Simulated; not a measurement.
# ZrN: the cost of one run

Program: an electronic-structure code. Level of theory: DFT PBE, scalar-relativistic, plane waves, PAW. These are calculated values, not measurements.

**1. The system as given**

Symmetry: P6_3/mmc, No. 194, hexagonal system. The conventional cell has a = 3.187 Å, b = 3.187 Å, c = 5.490 Å, α = 90.00°, β = 90.00°, γ = 120.00°. Zr (site symmetry -6m2) is surrounded by 6 N at 2.30 Å. N (site symmetry -3m) has 6 Zr at 2.30 Å as nearest neighbours.

As a file:

```
CELL_PARAMETERS angstrom
3.18725 0.00000 0.00000
-1.59362 2.76024 0.00000
0.00000 0.00000 5.49017
ATOMIC_POSITIONS crystal
Zr 0.33333 0.66667 0.25000
Zr 0.66667 0.33333 0.75000
N 0.00000 0.00000 0.00000
N 0.00000 0.00000 0.50000
```

The structure comes from the Materials Project (structure only).

**2. Self-consistent density**

Contents of input.yaml:

```yaml
crystal:
  lattice:
    - [3.1872461441, 0.0, 0.0]
    - [-1.5936230721, 2.7602361289, 0.0]
    - [0.0, 0.0, 5.49017149]
  atoms:
    - { symbol: Zr, position: [0.33333333, 0.66666667, 0.25] }
    - { symbol: Zr, position: [0.66666667, 0.33333333, 0.75] }
    - { symbol: "N", position: [0.0, 0.0, 0.0] }
    - { symbol: "N", position: [0.0, 0.0, 0.5] }
basis:
  ecutwfc: 420
  fft_grid_basis: typed
kpoints:
  mp_grid: { grid: [12, 12, 6] }
hamiltonian:
  xc: pbe
scf:
  occupations: { method: gaussian, width: 0.05 }
output:
  forces: true
  stress: true
  eigenvalues: true
  bader: true
  write_density: true
  volumetric_format: npy
  elf: true
```

Run with:

```bash
dft run input.yaml --threads 1 --pin off --max-ram 2560MiB --backend cpu --events-out ev --progress --plain --runs-dir out
```

**Question.** How long does this run take on 1 thread of Intel Xeon Platinum 8488C (Sapphire Rapids), shared host, and how much memory does it need?

About 21 s, with a peak of 0.43 GiB.
